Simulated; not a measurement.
# SiGe3C4: what a guessed cell relaxes into

Aim: relax a trial structure of SiGe3C4 and see where it ends.

Method: DFT PBE, scalar-relativistic, plane waves, PAW.

### Step 1. The structure to begin with

The structure is trigonal, space group P3m1 (No. 156). Conventional cell: a = 3.523 Å, b = 3.523 Å, c = 11.564 Å, α = 90.00°, β = 90.00°, γ = 120.00°. Si (site symmetry 3m) is surrounded by 4 C at 2.14 to 2.23 Å. Ge (site symmetry 3m) has 4 C at 2.14 to 2.23 Å as nearest neighbours. C (site symmetry 3m) has 4 Ge at 2.14 to 2.23 Å as nearest neighbours. Around C (site symmetry 3m) lie 3 Ge at 2.14 Å and 1 Si at 2.23 Å. C (site symmetry 3m) has 3 Si at 2.14 Å and 1 Ge at 2.23 Å as nearest neighbours.

Coordinates:

```xyz
8
Lattice="3.5232 0.0000 0.0000 -1.7616 3.0511 0.0000 0.0000 0.0000 11.5637" Properties=species:S:1:pos:R:3 pbc="T T T"
Si    0.0000    2.0341    5.7818
Ge    0.0000    2.0341    0.0000
Ge    1.7616    1.0170    2.8909
Ge    1.7616    1.0170    8.6727
C     0.0000    2.0341    2.2260
C     0.0000    2.0341    8.0078
C     1.7616    1.0170    5.1169
C     1.7616    1.0170   10.8988
```

The start is an ordering of an alloy on its end members' structure types: elements ordered on the sites of the SiC type, Si/Ge on Si (P3m1, No. 156).

### Step 2. A first look at the guess

Contents of input.yaml:

```yaml
crystal:
  lattice:
    - [3.52316025, 0.0, 0.0]
    - [-1.76158012, 3.05114628, 0.0]
    - [0.0, 0.0, 11.56366218]
  atoms:
    - { symbol: Si, position: [0.33333333, 0.66666667, 0.5] }
    - { symbol: Ge, position: [0.33333333, 0.66666667, 0.0] }
    - { symbol: Ge, position: [0.66666667, 0.33333333, 0.25] }
    - { symbol: Ge, position: [0.66666667, 0.33333333, 0.75] }
    - { symbol: C, position: [0.33333333, 0.66666667, 0.1925] }
    - { symbol: C, position: [0.33333333, 0.66666667, 0.6925] }
    - { symbol: C, position: [0.66666667, 0.33333333, 0.4425] }
    - { symbol: C, position: [0.66666667, 0.33333333, 0.9425] }
basis:
  ecutwfc: 420
kpoints:
  mp_grid: { grid: [6, 6, 2] }
hamiltonian:
  xc: pbe
scf:
  occupations: { method: gaussian, width: 0.1 }
  lower_state_search: "off"
output:
  forces: true
  stress: true
  eigenvalues: true
```

Command:

```console
> dft run input.yaml --threads 1 --pin off --max-ram 2560MiB --backend cpu --events-out ev --progress --plain --runs-dir out
```

Standard output, cut to the lines that bear on the results:

```text
Warning: RAYON_NUM_THREADS=1 ignored (pool sized by the plan → 1); use --threads N
[...]
Pseudopotentials: kind: paw
Pseudopotential: Si, paw, valence charge 4, recommended cutoff 420 eV (normal), Si.paw
Pseudopotential: Ge, paw, valence charge 14, recommended cutoff 420 eV (normal), Ge.paw
Pseudopotential: C, paw, valence charge 4, recommended cutoff 420 eV (normal), C.paw
Functional definition: PBE
[...]
Crystal: 8 atoms, lattice volume = 124.306 Å³
Basis set: ecut = 420 eV, 2409 PW (Γ), exchange–correlation on 48×48×160 points (8 copies of the dense FFT grid, shifted against one another)
Bands: 39, of which v1, the nominal top of the filled ones, is band 31 counted from 1 (30 counted from 0)
Symmetry: 6 space group operations
[...]
E sigma→0 (E₀):  -14518.692621 eV
Fermi energy:    7.640056 eV
[...]
--- Forces (eV/Å), atoms counted from 1 ---
  atom   1  Si     0.00000000     0.00000000     0.38297680
  atom   2  Ge     0.00000000    -0.00000000     0.42585465
  atom   3  Ge     0.00000000    -0.00000000     0.44426941
  atom   4  Ge     0.00000000    -0.00000000     0.34752067
  atom   5  C     -0.00000000     0.00000000    -0.43025131
  atom   6  C      0.00000000     0.00000000    -1.09387723
  atom   7  C      0.00000000     0.00000000     0.35390480
  atom   8  C      0.00000000    -0.00000000    -0.43037764
[...]
--- Stress (GPa, compression-positive) ---
      -27.629750      -0.000000       0.000000
       -0.000000     -27.629750       0.000000
        0.000000       0.000000     -25.678541
  P = ⅓ Tr σ = -26.9793 GPa (-269.793 kbar)
--- Band table (eV; the first three rows and the last of 14) ---
[...]
```

Wall time 5.6 s (1 thread of Arm Neoverse V2, shared host); peak memory 0.34 GiB.

Read-out: pressure -27.0 GPa, largest force 1.09 eV/Å, gap on this mesh 0.87 eV. A cheap, loose relaxation comes first.

[end of part 1 of 3]
